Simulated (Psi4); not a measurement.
**PBE0/def2-TZVP (sweep point 3) run of AlHOF2 (SMILES [OH][Al]([F])[F])**

Aim: the vertical ionisation energy of AlHOF2 at PBE0/def2-TZVP (sweep point 3), from 2 runs. Input form: a Python script.

The calculation is run with Psi4 1.11.

## Step 1: The molecule

AlHOF2 has 5 atoms, charge 0, and is taken as a singlet. As SMILES, `[OH][Al]([F])[F]`. The coordinates come from a PBE0-D4/def2-TZVP relaxation.

Bond lengths: O1–Al2 1.674 Å, Al2–F3 1.633 Å, Al2–F4 1.638 Å, O1–H5 0.955 Å. Angles: O1–Al2–F3 119.1°, O1–Al2–F4 122.4°, F3–Al2–F4 118.6°, Al2–O1–H5 123.7°.

## Step 2: The energy at PBE0/def2-TZVP (sweep point 3)

File job.py:

```python
import psi4

psi4.set_memory(1600000000)
psi4.set_num_threads(1)
psi4.set_output_file('alf2ho.out', False)

m = psi4.geometry("""
0 1
O      0.004500     1.227000     0.002400
Al     0.185700    -0.435200     0.092100
F      1.487400    -1.050600     0.862600
F     -0.897900    -1.471800    -0.566700
H     -0.729900     1.657100    -0.431800
symmetry c1
""")

psi4.set_options({
    'basis': 'def2-TZVP',
    'puream': True,
    'scf_type': 'pk',
    'dft_radial_points': 99,
    'dft_spherical_points': 590,
})

E = psi4.energy('pbe0')
print('E =', round(E, 9))
```

Run with:

```console
$ python job.py
```

alf2ho.out:

```text
Psi4 1.11 release

   => Loading Basis Set <=

    Name: DEF2-TZVP
    Role: ORBITAL
    Keyword: BASIS

         ---------------------------------------------------------
                                   SCF
                              RKS Reference
                        1 Threads,   1525 MiB Core
         ---------------------------------------------------------

  ==> Geometry <==

    Molecular point group: c1
    Full point group: C1

    Geometry (in Angstrom), charge = 0, multiplicity = 1:

       Center              X                  Y                   Z               Mass
    ------------   -----------------  -----------------  -----------------  -----------------
         O           -0.185133939190     1.695011747312    -0.091644085742    15.994914619570
         AL          -0.003933939190     0.032811747312    -0.001944085742    26.981538530000
         F            1.297766060810    -0.582588252688     0.768555914258    18.998403162730
         F           -1.087533939190    -1.003788252688    -0.660744085742    18.998403162730
         H           -0.919533939190     2.125111747312    -0.525844085742     1.007825032230

  Running in c1 symmetry.

  Rotational constants: A =      0.22289  B =      0.22096  C =      0.11096 [cm^-1]
  Rotational constants: A =   6682.14406  B =   6624.29399  C =   3326.54664 [MHz]
  Nuclear repulsion =  160.477498767309982

  Charge       = 0
  Multiplicity = 1
  Electrons    = 40
  Nalpha       = 20
  Nbeta        = 20

  ==> Algorithm <==

  SCF Algorithm Type is PK.
  DIIS enabled.
  MOM disabled.
  Fractional occupation disabled.
  Guess Type is SAD.
  Energy threshold   = 1.00e-06
  Density threshold  = 1.00e-06
  Integral threshold = 1.00e-12

  ==> Primary Basis <==

  Basis Set: DEF2-TZVP
    Blend: DEF2-TZVP
    Number of shells: 50
    Number of basis functions: 136
    Number of Cartesian functions: 156
    Spherical Harmonics?: true
    Max angular momentum: 3

  ==> DFT Potential <==

   => LibXC <=

    Version 7.1.2

   => Composite Functional: PBE0 <=

    PBE0 Hyb-GGA Exchange-Correlation Functional

    Deriv               =              1
    GGA                 =           TRUE
    Meta                =          FALSE

    Exchange Hybrid     =           TRUE
    MP2 Hybrid          =          FALSE

   => Exchange Functionals <=

    0.7500   Perdew, Burke & Ernzerhof

   => Exact (HF) Exchange <=

    0.2500               HF

   => Correlation Functionals <=

    1.0000   Perdew, Burke & Ernzerhof

   => LibXC Density Thresholds  <==

    XC_HYB_GGA_XC_PBEH:  1.00E-15

   => Molecular Quadrature <=

    Radial Scheme          =       TREUTLER
    Pruning Scheme         =           NONE
    Nuclear Scheme         =       TREUTLER

    Blocking Scheme        =         OCTREE
    BS radius alpha        =              1
    Pruning alpha          =              1
    Radial Points          =             99
    Spherical Points       =            590
    Total Points           =         281178
    Total Blocks           =           2083
    Max Points             =            256
    Max Functions          =            131
    Weights Tolerance      =       1.00E-15

  ==> Integral Setup <==

  Using in-core PK algorithm.
   Calculation information:
      Number of atoms:                   5
      Number of AO shells:              50
      Number of primitives:             93
      Number of atomic orbitals:       156
      Number of basis functions:       136

      Integral cutoff                 1.00e-12
      Number of threads:                 1

  Performing in-core PK
  Using 86797172 doubles for integral storage.
  We computed 662012 shell quartets total.
  Whereas there are 813450 unique shell quartets.

  ==> DiskJK: Disk-Based J/K Matrices <==

    J tasked:                  Yes
    K tasked:                  Yes
    wK tasked:                  No
    Memory [MiB]:             1029
    Schwarz Cutoff:          1E-12

  Cached 14.3% of DFT collocation blocks in 0.109 [GiB].

  Minimum eigenvalue in the overlap matrix is 4.8787796646E-03.
  Reciprocal condition number of the overlap matrix is 9.2343734477E-04.
    Using symmetric orthogonalization.

  ==> Pre-Iterations <==

  SCF Guess: Superposition of Atomic Densities via on-the-fly atomic UHF (no occupation information).

   -------------------------
    Irrep   Nso     Nmo
   -------------------------
     A        136     136
   -------------------------
    Total     136     136
   -------------------------

  ==> Iterations <==

                        Total Energy        Delta E     RMS |[F,P]|

   @RKS iter SAD:  -516.94240421428356   -5.16942e+02   0.00000e+00
   @RKS iter   1:  -517.58253029520245   -6.40126e-01   7.33026e-03 DIIS/ADIIS
   @RKS iter   2:  -517.02137545368896    5.61155e-01   1.16416e-02 DIIS/ADIIS
   @RKS iter   3:  -517.89761779168794   -8.76242e-01   8.59632e-04 DIIS/ADIIS
   @RKS iter   4:  -517.90033104291797   -2.71325e-03   5.76917e-04 DIIS/ADIIS
   @RKS iter   5:  -517.90206652583083   -1.73548e-03   1.10580e-04 DIIS/ADIIS
   @RKS iter   6:  -517.90212694471450   -6.04189e-05   1.64095e-05 DIIS
   @RKS iter   7:  -517.90212870238395   -1.75767e-06   1.55165e-06 DIIS
   @RKS iter   8:  -517.90212870982452   -7.44058e-09   1.08735e-06 DIIS
   @RKS iter   9:  -517.90212871585948   -6.03495e-09   1.82541e-07 DIIS
  Energy and wave function converged.

  ==> Post-Iterations <==

   Electrons on quadrature grid:
      Ntotal   =   40.0000016757 ; deviation = 1.676e-06

    Orbital Energies [Eh]
    ---------------------

    Doubly Occupied:

       1A    -56.185622     2A    -24.747196     3A    -24.744957
       4A    -19.215288     5A     -4.216832     6A     -2.751818
       7A     -2.745838     8A     -2.744453     9A     -1.194759
      10A     -1.186207    11A     -1.026880    12A     -0.548585
      13A     -0.496112    14A     -0.470204    15A     -0.447459
      16A     -0.445652    17A     -0.433506    18A     -0.425944
      19A     -0.379646    20A     -0.365190

    Virtual:

      21A     -0.039868    22A      0.012400    23A      0.051258
      24A      0.083876    25A      0.117198    26A      0.188085
      27A      0.211337    28A      0.222449    29A      0.238745
      30A      0.256648    31A      0.256894    32A      0.285881
      33A      0.356471    34A      0.428737    35A      0.461957
      36A      0.522392    37A      0.529825    38A      0.567066
      39A      0.619537    40A      0.643444    41A      0.663167
      42A      0.682536    43A      0.705502    44A      0.721729
      45A      0.726296    46A      0.732942    47A      0.762736
      48A      0.817517    49A      0.847459    50A      0.853874
      51A      0.862571    52A      0.874612    53A      0.875805
      54A      0.956328    55A      0.971423    56A      1.050236
      57A      1.093310    58A      1.110462    59A      1.222065
      60A      1.369395    61A      1.576780    62A      1.706921
      63A      1.794174    64A      1.904941    65A      1.928804
      66A      1.997260    67A      2.018404    68A      2.046149
      69A      2.127179    70A      2.134431    71A      2.170738
      72A      2.181602    73A      2.289443    74A      2.365908
      75A      2.387031    76A      2.405301    77A      2.422786
      78A      2.560040    79A      2.594138    80A      2.685558
      81A      2.702662    82A      2.795596    83A      2.963080
      84A      3.284601    85A      3.308418    86A      3.311531
      87A      3.420190    88A      3.571253    89A      3.645961
      90A      3.753048    91A      3.822915    92A      4.014328
      93A      4.041701    94A      5.119838    95A      5.141167
      96A      5.152764    97A      5.178566    98A      5.418377
      99A      5.464979   100A      6.260961   101A      6.367147
     102A      6.517779   103A      6.531147   104A      6.738879
     105A      6.871157   106A      6.873543   107A      6.878778
     108A      6.881642   109A      6.883297   110A      6.890669
     111A      6.891721   112A      6.895745   113A      6.897689
     114A      6.900053   115A      6.901423   116A      6.907455
     117A      6.916903   118A      6.935715   119A      7.054925
     120A      7.831895   121A      8.310125   122A      8.350961
     123A      8.382726   124A      8.430584   125A      8.539179
     126A      8.552103   127A      8.561281   128A      8.660753
     129A      8.732722   130A      8.777803   131A      9.185337
     132A      9.792003   133A      9.824437   134A     43.493660
     135A     56.893937   136A     56.950724

    Final Occupation by Irrep:
              A
    DOCC [    20 ]
    NA   [    20 ]
    NB   [    20 ]

  @RKS Final Energy:  -517.90212871585948

   => Energetics <=

    Nuclear Repulsion Energy =            160.4774987673099815
    One-Electron Energy =               -1041.1752709185504955
    Two-Electron Energy =                 399.4226124433871519
    DFT Exchange-Correlation Energy =     -36.6269690080061352
    Empirical Dispersion Energy =           0.0000000000000000
    VV10 Nonlocal Energy =                  0.0000000000000000
    Total Energy =                       -517.9021287158594760

Computation Completed

Properties will be evaluated at   0.000000,   0.000000,   0.000000 [a0]

Properties computed using the SCF density matrix

 Multipole Moments:

 ------------------------------------------------------------------------------------
     Multipole            Electronic (a.u.)      Nuclear  (a.u.)        Total (a.u.)
 ------------------------------------------------------------------------------------

 L = 1.  Multiply by 2.5417464519 to convert [e a0] to [Debye]
 Dipole X            :          0.5482838           -1.0575995           -0.5093157
 Dipole Y            :         -2.9516443            3.4664567            0.5148124
 Dipole Z            :          0.2947866           -0.5933049           -0.2985183
 Magnitude           :                                                    0.7832927

 ------------------------------------------------------------------------------------

	total time  =         11 seconds =       0.18 minutes
```

The script printed:

```text
E = -517.902128716
```

Run time: 12 s. Hardware: 1 thread of AMD EPYC 9R45 (Zen 5), shared host; peak memory 0.99 GiB.

(Continued in part 2 of 2.)
